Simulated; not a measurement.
# MgSc2Ga2: one candidate structure, part 2 of 2

Aim: relax MgSc2Ga2 from this start, ThCr2Si2 type (I4/mmm, No. 139), and see where it ends.

DFT PBE, scalar-relativistic, plane waves, PAW. The steps go on from the part before.

## (4) Relaxing cell and atoms

input.yaml reads:

```yaml
crystal:
  lattice:
    - [-2.1742811175, 2.1742811175, 5.9616497853]
    - [2.1742811175, -2.1742811175, 5.9616497853]
    - [2.1742811175, 2.1742811175, -5.9616497853]
  atoms:
    - { symbol: Mg, position: [0.0, 0.0, 0.0] }
    - { symbol: Sc, position: [0.25, 0.75, 0.5] }
    - { symbol: Sc, position: [0.75, 0.25, 0.5] }
    - { symbol: Ga, position: [0.6000581913, 0.6000581913, 0.0] }
    - { symbol: Ga, position: [0.3999418087, 0.3999418087, 0.0] }
basis:
  ecutwfc: 420
kpoints:
  mp_grid: { grid: [12, 12, 12] }
hamiltonian:
  xc: pbe
scf:
  occupations: { method: gaussian, width: 0.1 }
output:
  forces: true
  stress: true
  eigenvalues: true
relax:
  adjacent_minimum: "off"
  f_tol: 0.01
  max_steps: 80
  cell: { stress_tol: 0.05 }
```

Started as:

```console
dft run input.yaml --threads 1 --pin off --max-ram 2560MiB --backend cpu --events-out ev --progress --plain --runs-dir out
```

Log:

```text
Warning: RAYON_NUM_THREADS=1 ignored (pool sized by the plan → 1); use --threads N
basis.fft_grid_basis auto: the FFT boxes are laid along the combinations [[1, 0, 1], [0, 1, 1], [0, 0, 1]] of the cell's own vectors, 4.349, 4.349 and 6.708 Å long. The dense box has 30×30×45 points. Along the cell's own vectors, as sized, it would have 45×45×45, 2.25 times as many. Of the 16 symmetry operations that the crystal satisfies within crystal.symmetry.tolerance (time reversal apart; of a slab, those that keep its plane) the dense box along the cell's own vectors carries 16, and the one as laid loses 12 of those. basis.fft_grid_basis: typed keeps the cell's own vectors: state it where this run's energies or levels are differenced outside the engine with another run's, or held beside a run that keeps those vectors.
Engine: dft, aarch64-unknown-linux-gnu
Pseudopotentials: kind: paw
Pseudopotential: Mg, paw, valence charge 10, recommended cutoff 420 eV (normal), Mg.paw
Pseudopotential: Sc, paw, valence charge 11, recommended cutoff 420 eV (normal), Sc.paw
Pseudopotential: Ga, paw, valence charge 13, recommended cutoff 420 eV (normal), Ga.paw
Functional definition: PBE
  parameter kappa = 0.804
  parameter beta = 0.06672455060314922
  exchange = pbe_x(kappa = kappa, mu = beta*pi^2/3)
  correlation = pbe_c(beta = beta)
Crystal: 5 atoms, lattice volume = 112.735 Å³
Basis set: ecut = 420 eV, 2195 PW (Γ), FFT grids on a1+a3, a2+a3, a3, exchange–correlation on 60×60×90 points (8 copies of the dense FFT grid, shifted against one another)
Bands: 35, of which v1, the nominal top of the filled ones, is band 29 counted from 1 (28 counted from 0)
Symmetry: 16 space group operations
Space group: I4/mmm (ITA 139), of the structure as read, at distance tolerance 4.8e-5 Å
k-points: 163 of 1728
Non-local potential: Mg, projectors of the file, l = 0: 3, l = 1: 2, l = 2: 1
Non-local potential: Sc, projectors of the file, l = 0: 3, l = 1: 2, l = 2: 3, l = 3: 1
Non-local potential: Ga, projectors of the file, l = 0: 2, l = 1: 2, l = 2: 3, l = 3: 1
PAW form: soft (Blöchl's): semilocal exchange-correlation on the pseudo side does not see the compensation charge
PAW one-centre angular grid: Mg, 110 points (default); XC on 64 Gauss nodes
PAW one-centre angular grid: Sc, 590 points (default); XC on 64 Gauss nodes
PAW one-centre angular grid: Ga, 590 points (default); XC on 64 Gauss nodes
Initial density: superposition of atomic densities (neutral atoms: chi_scale 0, normalization atom), corrected by the library's trained network
Initial wavefunctions: pseudopotential atomic-orbital guess
Functional: x = pbe(κ = 0.804, μ = 0.2195149727645171), c = pbe(β = 0.06672455060314922)
SCF iter   1: F=—  HF=-13762.114078 eV  |F-HF|=—  |Δ(HF+E_count)|=         —  Δρ=4.14e-3  dr2=1.77e-2  ethr=1.77e-3  ⟨swp⟩=5.9  Hψ=22837  notcnv=0
preconditioner: auto → Kerker (q_TF=auto, 2.442 Å⁻¹)  [metal: Δε(μ)=0.004 eV  Ē_g=10.936 eV  σ=0.100 eV  W_gap=0.02  n_scr=32 (ndim 8)  ℏωp=20.4 eV  f_vac=0.000  D(μ)=6.94/eV (n_scr^D=78)]
SCF iter   2: F=—  HF=-13762.112416 eV  |F-HF|=—  |Δ(HF+E_count)|=   1.66e-3  Δρ=2.40e-3  dr2=6.99e-3  ethr=3.05e-5  ⟨swp⟩=1.3  Hψ=7983  notcnv=0
SCF iter   3: F=—  HF=-13762.111652 eV  |F-HF|=—  |Δ(HF+E_count)|=   7.64e-4  Δρ=4.19e-4  dr2=5.09e-4  ethr=1.20e-5  ⟨swp⟩=2.0  Hψ=6885  notcnv=0
SCF iter   4: F=—  HF=-13762.111532 eV  |F-HF|=—  |Δ(HF+E_count)|=   1.21e-4  Δρ=1.70e-4  dr2=4.39e-5  ethr=8.78e-7  ⟨swp⟩=2.1  Hψ=9879  notcnv=0
SCF iter   5: F=—  HF=-13762.111508 eV  |F-HF|=—  |Δ(HF+E_count)|=   2.37e-5  Δρ=7.49e-5  dr2=7.75e-6  ethr=7.57e-8  ⟨swp⟩=2.0  Hψ=10278  notcnv=0
SCF iter   6: F=—  HF=-13762.111504 eV  |F-HF|=—  |Δ(HF+E_count)|=   4.34e-6  Δρ=4.16e-5  dr2=2.08e-6  ethr=1.34e-8  ⟨swp⟩=2.0  Hψ=8382  notcnv=0
SCF iter   7: F=—  HF=-13762.111503 eV  |F-HF|=—  |Δ(HF+E_count)|=   6.12e-7  Δρ=1.15e-5  dr2=1.94e-7  ethr=3.58e-9  ⟨swp⟩=2.0  Hψ=8326  notcnv=0
SCF iter   8: F=-13762.111503 eV  HF=-13762.111503 eV  |F-HF|=4.29e-9  |Δ(HF+E_count)|=   1.49e-8  Δρ=2.35e-6  dr2=1.03e-8  ethr=1.72e-10  ⟨swp⟩=6.2  Hψ=21572  notcnv=0
SCF 1 converged in 8 iterations: F = -13762.111503 eV  dr2 = 1.03e-8
relax step   1: F+E_penalty+E_count = -13762.11150320 eV  Δ(F+E_penalty+E_count) = +0.000e0 eV  max|allowed force component| = 5.469e-2 eV/Å  Δτ_max = 0.0000 Å  P = +0.012 GPa  Ω = 112.735 Å³  (8 SCF iters, dr2 threshold 1.00e-7 eV, accepted)
Crystal: 5 atoms, lattice volume = 112.906 Å³
Initial density: handed on by an earlier stage of this run
Initial wavefunctions: those handed on with the density
iter 1 solved again at ethr=4.68e-7 eV; its pass at ethr=3.10e-3 eV (dr2=2.71e-4 eV) is discarded
SCF iter   1: F=—  HF=-13762.111811 eV  |F-HF|=—  |Δ(HF+E_count)|=         —  Δρ=2.58e-4  dr2=2.81e-4  ethr=4.68e-7  ⟨swp⟩=2.0  Hψ=26584  notcnv=0
preconditioner: auto → Kerker (q_TF=auto, 2.442 Å⁻¹)  [metal: Δε(μ)=0.006 eV  Ē_g=10.985 eV  σ=0.100 eV  W_gap=0.03  n_scr=32 (ndim 8)  ℏωp=20.4 eV  f_vac=0.000  D(μ)=6.87/eV (n_scr^D=78)]
SCF iter   2: F=—  HF=-13762.111789 eV  |F-HF|=—  |Δ(HF+E_count)|=   2.18e-5  Δρ=1.21e-4  dr2=7.14e-5  ethr=4.68e-7  ⟨swp⟩=1.7  Hψ=5857  notcnv=0
SCF iter   3: F=—  HF=-13762.111771 eV  |F-HF|=—  |Δ(HF+E_count)|=   1.77e-5  Δρ=4.37e-5  dr2=4.73e-6  ethr=1.23e-7  ⟨swp⟩=2.2  Hψ=7060  notcnv=0
SCF iter   4: F=—  HF=-13762.111770 eV  |F-HF|=—  |Δ(HF+E_count)|=   1.30e-6  Δρ=2.12e-5  dr2=6.01e-7  ethr=8.16e-9  ⟨swp⟩=2.0  Hψ=9231  notcnv=0
iter 5 did not close the SCF: its close was put off for the readings that it lacked (scf_convergence_deferred on its scf_iter line)
SCF iter   5: F=-13762.111770 eV  HF=-13762.111770 eV  |F-HF|=3.72e-8  |Δ(HF+E_count)|=   1.95e-7  Δρ=7.85e-6  dr2=1.01e-7  ethr=1.04e-9  ⟨swp⟩=2.0  Hψ=8509  notcnv=0
SCF iter   6: F=-13762.111770 eV  HF=-13762.111770 eV  |F-HF|=1.27e-8  |Δ(HF+E_count)|=   8.60e-9  Δρ=2.56e-6  dr2=1.56e-8  ethr=1.73e-10  ⟨swp⟩=3.0  Hψ=18404  notcnv=0
SCF 2 converged in 6 iterations: F = -13762.111770 eV  dr2 = 1.56e-8
relax step   2: F+E_penalty+E_count = -13762.11176992 eV  Δ(F+E_penalty+E_count) = -2.667e-4 eV  max|allowed force component| = 9.388e-3 eV/Å  Δτ_max = 0.0013 Å  P = -0.043 GPa  Ω = 112.906 Å³  energy of the carried Pulay correction = -2.766e-5 eV  (6 SCF iters, dr2 threshold 1.87e-7 eV, accepted)
Crystal: 5 atoms, lattice volume = 112.842 Å³
iter 1 solved again at ethr=6.40e-9 eV; its pass at ethr=3.10e-3 eV (dr2=3.71e-6 eV) is discarded
SCF iter   1: F=—  HF=-13762.111818 eV  |F-HF|=—  |Δ(HF+E_count)|=         —  Δρ=5.22e-5  dr2=3.70e-6  ethr=6.40e-9  ⟨swp⟩=3.0  Hψ=27251  notcnv=0
preconditioner: auto → Kerker (q_TF=auto, 2.442 Å⁻¹)  [metal: Δε(μ)=0.005 eV  Ē_g=10.979 eV  σ=0.100 eV  W_gap=0.03  n_scr=32 (ndim 8)  ℏωp=20.4 eV  f_vac=0.000  D(μ)=6.88/eV (n_scr^D=78)]
SCF iter   2: F=—  HF=-13762.111812 eV  |F-HF|=—  |Δ(HF+E_count)|=   6.18e-6  Δρ=2.87e-5  dr2=1.48e-6  ethr=6.38e-9  ⟨swp⟩=2.1  Hψ=8952  notcnv=0
SCF iter   3: F=—  HF=-13762.111812 eV  |F-HF|=—  |Δ(HF+E_count)|=   5.57e-8  Δρ=1.36e-5  dr2=2.85e-7  ethr=2.55e-9  ⟨swp⟩=2.0  Hψ=8295  notcnv=0
SCF iter   4: F=—  HF=-13762.111812 eV  |F-HF|=—  |Δ(HF+E_count)|=   1.30e-7  Δρ=5.97e-6  dr2=6.19e-8  ethr=4.91e-10  ⟨swp⟩=2.0  Hψ=8422  notcnv=0
iter 5 did not close the SCF: its close was put off for the readings that it lacked (scf_convergence_deferred on its scf_iter line)
SCF iter   5: F=-13762.111812 eV  HF=-13762.111812 eV  |F-HF|=5.53e-10  |Δ(HF+E_count)|=   1.16e-8  Δρ=1.05e-6  dr2=2.26e-9  ethr=1.07e-10  ⟨swp⟩=2.0  Hψ=7007  notcnv=0
SCF iter   6: F=-13762.111812 eV  HF=-13762.111812 eV  |F-HF|=1.27e-11  |Δ(HF+E_count)|=  3.49e-10  Δρ=4.03e-7  dr2=1.81e-10  ethr=3.90e-12  ⟨swp⟩=2.0  Hψ=16491  notcnv=0
SCF 3 converged in 6 iterations: F = -13762.111812 eV  dr2 = 1.81e-10
relax step   3: F+E_penalty+E_count = -13762.11181194 eV  Δ(F+E_penalty+E_count) = -4.202e-5 eV  max|allowed force component| = 4.219e-4 eV/Å  Δτ_max = 0.0000 Å  P = +0.000 GPa  Ω = 112.842 Å³  energy of the carried Pulay correction = -1.733e-5 eV  (6 SCF iters, dr2 threshold 2.76e-8 eV, accepted)
Initial wavefunctions: pseudopotential atomic-orbital guess (no wavefunctions were taken with the density)
iter 1 solved again at ethr=6.09e-9 eV; its pass at ethr=3.10e-3 eV (dr2=3.53e-6 eV) is discarded
SCF iter   1: F=—  HF=-13762.111827 eV  |F-HF|=—  |Δ(HF+E_count)|=         —  Δρ=3.68e-5  dr2=3.25e-8  ethr=6.09e-9  ⟨swp⟩=3.8  Hψ=41253  notcnv=0
preconditioner: auto → Kerker (q_TF=auto, 2.442 Å⁻¹)  [metal: Δε(μ)=0.005 eV  Ē_g=10.980 eV  σ=0.100 eV  W_gap=0.03  n_scr=32 (ndim 8)  ℏωp=20.4 eV  f_vac=0.000  D(μ)=6.88/eV (n_scr^D=78)]
SCF iter   2: F=—  HF=-13762.111829 eV  |F-HF|=—  |Δ(HF+E_count)|=   1.61e-6  Δρ=1.87e-5  dr2=8.64e-9  ethr=5.60e-11  ⟨swp⟩=2.0  Hψ=10065  notcnv=0
SCF iter   3: F=—  HF=-13762.111831 eV  |F-HF|=—  |Δ(HF+E_count)|=   2.54e-6  Δρ=7.51e-7  dr2=2.08e-10  ethr=1.49e-11  ⟨swp⟩=2.0  Hψ=8222  notcnv=0
iter 4 did not close the SCF: its close was put off for the readings that it lacked (scf_convergence_deferred on its scf_iter line)
SCF iter   4: F=-13762.111831 eV  HF=-13762.111831 eV  |F-HF|=7.28e-12  |Δ(HF+E_count)|=   1.53e-9  Δρ=1.46e-7  dr2=3.70e-11  ethr=1.00e-12  ⟨swp⟩=2.0  Hψ=8101  notcnv=0
iter 5 did not close the SCF: its close was put off for the readings that it lacked (scf_convergence_deferred on its scf_iter line)
SCF iter   5: F=-13762.111831 eV  HF=-13762.111831 eV  |F-HF|=5.46e-12  |Δ(HF+E_count)|=    0.00e0  Δρ=6.54e-8  dr2=1.24e-11  ethr=1.00e-12  ⟨swp⟩=1.0  Hψ=5705  notcnv=0
iter 6 did not close the SCF: its close was put off for the readings that it lacked (scf_convergence_deferred on its scf_iter line)
SCF iter   6: F=-13762.111831 eV  HF=-13762.111831 eV  |F-HF|=3.64e-12  |Δ(HF+E_count)|=    0.00e0  Δρ=2.54e-8  dr2=6.93e-13  ethr=1.00e-12  ⟨swp⟩=1.0  Hψ=5705  notcnv=0
iter 7 did not close the SCF: its close was put off for the readings that it lacked (scf_convergence_deferred on its scf_iter line)
SCF iter   7: F=-13762.111831 eV  HF=-13762.111831 eV  |F-HF|=0.00e0  |Δ(HF+E_count)|=    0.00e0  Δρ=1.01e-8  dr2=7.99e-14  ethr=1.00e-12  ⟨swp⟩=1.0  Hψ=5705  notcnv=0
SCF iter   8: F=-13762.111831 eV  HF=-13762.111831 eV  |F-HF|=1.82e-12  |Δ(HF+E_count)|=  1.82e-12  Δρ=3.45e-9  dr2=5.98e-15  ethr=1.00e-12  ⟨swp⟩=1.9  Hψ=12838  notcnv=0
SCF 4 converged in 8 iterations: F = -13762.111831 eV  dr2 = 5.98e-15
relax step   4: F+E_penalty+E_count = -13762.11183123 eV  Δ(F+E_penalty+E_count) = -1.929e-5 eV  max|allowed force component| = 4.222e-4 eV/Å  Δτ_max = 0.0000 Å  P = +0.000 GPa  Ω = 112.842 Å³  stress off target by 5.24e-4 GPa  SCF on the basis re-selected at this cell (its energy is not comparable with the rows above)  (8 SCF iters)
basis re-selected at this cell: Δ(F+E_penalty+E_count) = -1.929e-5 eV, ΔP = -0.000 GPa vs the last step (what re-selecting the basis moved, of the pressure what is left beyond the Pulay correction that the steps carried, after the strain that the cell walked since its last selection, with what the two solves' SCF thresholds leave and, on support functions, any second-order correction that the steps lacked; it is no measure of the basis error at this ecutwfc). This SCF's stress stands 5.24e-4 GPa from its target on what of the cell is left free (relax.cell.stress_tol is 5.00e-2 GPa) and its largest allowed force component is 4.22e-4 eV/Å (relax.f_tol is 1.00e-2 eV/Å): within both
SCF converged after 8 iterations
Free energy (F): -13762.111831 eV
Harris-Foulkes:  -13762.111831 eV  (|F-HF|=1.82e-12)
Internal energy: -13762.077424 eV  (E = F + TS)
E sigma→0 (E₀):  -13762.094628 eV
Entropy (-TS):   -0.034407 eV (-6.881 meV/atom)
Fermi energy:    8.213135 eV
--- Per-component energies (eV) ---
  E_band       = -800.806812
  E_kinetic    = 828.803867
  E_local      = -7375.504737  (includes V_loc(G=0)·N_el)
  E_nonlocal   = 1105.010180
  E_hartree    = 3062.266933
  E_xc         = -376.606399
  E_vxc        = -412.460087  (∫ρ·V_xc dr)
  E_paw        = -6174.225079  (= ΣΔE_a)
  E_vpaw       = -1071.189718  (= ΣTr[D̂ρ^β])
  E_aug_tail   = -0.000182  (compensation charges beyond the density's cutoff)
  E_ewald      = -4831.822007
  E_smearing   = -0.034407  (= −TS)
  E_closure    = -0.000000  (closes the sum)
  Σ components = -13762.111831   (vs F -13762.111831, Δ=0.00e0)
--- Forces (eV/Å), atoms counted from 1 ---
  atom   1  Mg     0.00000000     0.00000000    -0.00000000
  atom   2  Sc     0.00000000    -0.00000000     0.00000000
  atom   3  Sc     0.00000000     0.00000000     0.00000000
  atom   4  Ga     0.00000000     0.00000000     0.00042219
  atom   5  Ga     0.00000000     0.00000000    -0.00042219
  max |Σ_I F_I| component: 4.34e-19 eV/Å
--- Stress (GPa, compression-positive) ---
       -0.000217       0.000000       0.000000
        0.000000      -0.000217      -0.000000
       -0.000000      -0.000000       0.000524
  P = ⅓ Tr σ = 0.0000 GPa (0.000 kbar)
--- Band table (eV; the first three rows and the last of 163) ---
  k-point 0: bands = ["-68.0342", "-41.4050", "-41.3245", "-34.7979", "-34.7979", "-34.7646", "-20.1747", "-20.1747", "-20.0748", "-19.9866", "-19.8531", "-19.8531", "-6.5172", "-6.3489", "-6.3489", "-6.2503", "-6.2337", "-6.2187", "-6.1942", "-6.1073", "-6.1073", "-6.0061", "-0.1043", "3.2681", "4.8450", "6.8491", "7.0813", "7.0813", "8.0480", "8.6793", "9.6576", "9.6576", "10.2042", "10.2257", "11.0947"]
  k-point 1: bands = ["-68.0342", "-41.4023", "-41.3271", "-34.7979", "-34.7979", "-34.7646", "-20.1783", "-20.1515", "-20.0717", "-19.9894", "-19.8789", "-19.8509", "-6.5168", "-6.3494", "-6.3489", "-6.2495", "-6.2341", "-6.2177", "-6.1946", "-6.1078", "-6.1074", "-6.0053", "-0.0164", "3.2979", "4.9516", "6.6266", "6.8926", "7.0304", "8.1076", "9.0776", "9.2077", "9.5793", "10.3157", "10.3699", "10.9490"]
  k-point 2: bands = ["-68.0342", "-41.3948", "-41.3344", "-34.7980", "-34.7980", "-34.7646", "-20.1881", "-20.0876", "-20.0632", "-19.9971", "-19.9489", "-19.8448", "-6.5156", "-6.3508", "-6.3490", "-6.2472", "-6.2354", "-6.2151", "-6.1958", "-6.1093", "-6.1075", "-6.0032", "0.2354", "3.3785", "5.2201", "5.9749", "6.8725", "7.0125", "8.2324", "8.4325", "9.3616", "9.4205", "10.2998", "10.5516", "10.6387"]
  k-point 162: bands = ["-68.0342", "-41.4050", "-41.3245", "-34.7979", "-34.7979", "-34.7646", "-20.1747", "-20.1747", "-20.0752", "-19.9865", "-19.8531", "-19.8531", "-6.5174", "-6.3455", "-6.3455", "-6.2582", "-6.2312", "-6.2111", "-6.1966", "-6.1112", "-6.1112", "-6.0057", "0.4523", "1.6749", "5.7086", "7.8423", "7.8900", "7.8900", "8.0542", "8.0676", "8.0676", "8.8726", "9.6250", "10.8207", "10.8207"]
--- Relaxed structure (3 steps of the walk, 3 accepted, 1 SCFs on fresh bases) ---
  F+E_penalty+E_count = -13762.11183123 eV   max|allowed force component| = 4.222e-4 eV/Å   (the final SCF, on the basis selected at the relaxed cell)
  cell:  # Å, volume = 112.8420 Å³
    - [-2.1775123912120424, 2.1775123912120424, 5.94962565677015]
    - [2.1775123912120424, -2.1775123912120424, 5.94962565677015]
    - [2.1775123912120424, 2.1775123912120424, -5.94962565677015]
  atoms:
    - { symbol: Mg, position: [-3.864583965016927e-21, -3.864583965016937e-21, -1.5224305933915472e-35] }
    - { symbol: Sc, position: [0.24999999999999992, 0.7500000000000001, 0.5000000000000001] }
    - { symbol: Sc, position: [0.7500000000000001, 0.24999999999999992, 0.5000000000000001] }
    - { symbol: Ga, position: [0.5999464570415518, 0.5999464570415518, -1.7013633388670793e-35] }
    - { symbol: Ga, position: [0.40005354295844814, 0.40005354295844814, -2.0107322959321345e-35] }
```

Run time: 2.7 min. Hardware: 1 thread of Arm Neoverse V2, shared host; peak memory 0.72 GiB.

The steps of the relaxation:

```
step  E - E(step 1) (eV/cell)  largest force component (eV/Å)  pressure (GPa)  volume (Å³)
   1                   0.0000                          0.0547            0.01       112.73
   2                  -0.0003                          0.0094           -0.04       112.91
   3                  -0.0003                          0.0004            0.00       112.84
   4                  -0.0003                          0.0004            0.00       112.84
```

Step 1 is the start. Step 4 repeats the geometry before it on a plane-wave basis chosen anew for that cell, so its energy need not be comparable with the rows above.

Lengths and angles in the start's conventional setting:

|  | before | after | change |
| --- | --- | --- | --- |
| a (Å) | 4.349 | 4.355 | +0.1 % |
| b (Å) | 4.349 | 4.355 | +0.1 % |
| c (Å) | 11.923 | 11.899 | -0.2 % |
| volume (Å³/atom) | 22.55 | 22.57 | +0.1 % |
| shortest distance (Å) | 2.386 | 2.379 | -0.3 % |
| space group (0.01 Å) | I4/mmm | I4/mmm | same |

Forces and stress were held to the start's 16 operations: a distortion of lower symmetry was not tested.

## (5) Results

What follows sums up all 2 parts. Changes of volume or cell count from the first structure of part 1.

Formation energies count from the elements, computed with the same settings in runs not shown here.

| quantity | value |
| --- | --- |
| cell (conventional) | a = 4.355 Å, b = 4.355 Å, c = 11.899 Å, α = 90.00°, β = 90.00°, γ = 90.00° |
| space group | I4/mmm (No. 139) |
| volume | 22.57 Å³/atom |
| gap on the mesh | none (metal) |
| formation energy from the elements | -0.127 eV/atom |

**Reading.** The space group stayed I4/mmm, and from the first guess the volume went from 19.88 to 22.57 Å³/atom. With -0.13 eV/atom it lies under the elements, which doesn't yet make it stable against other compounds of them.
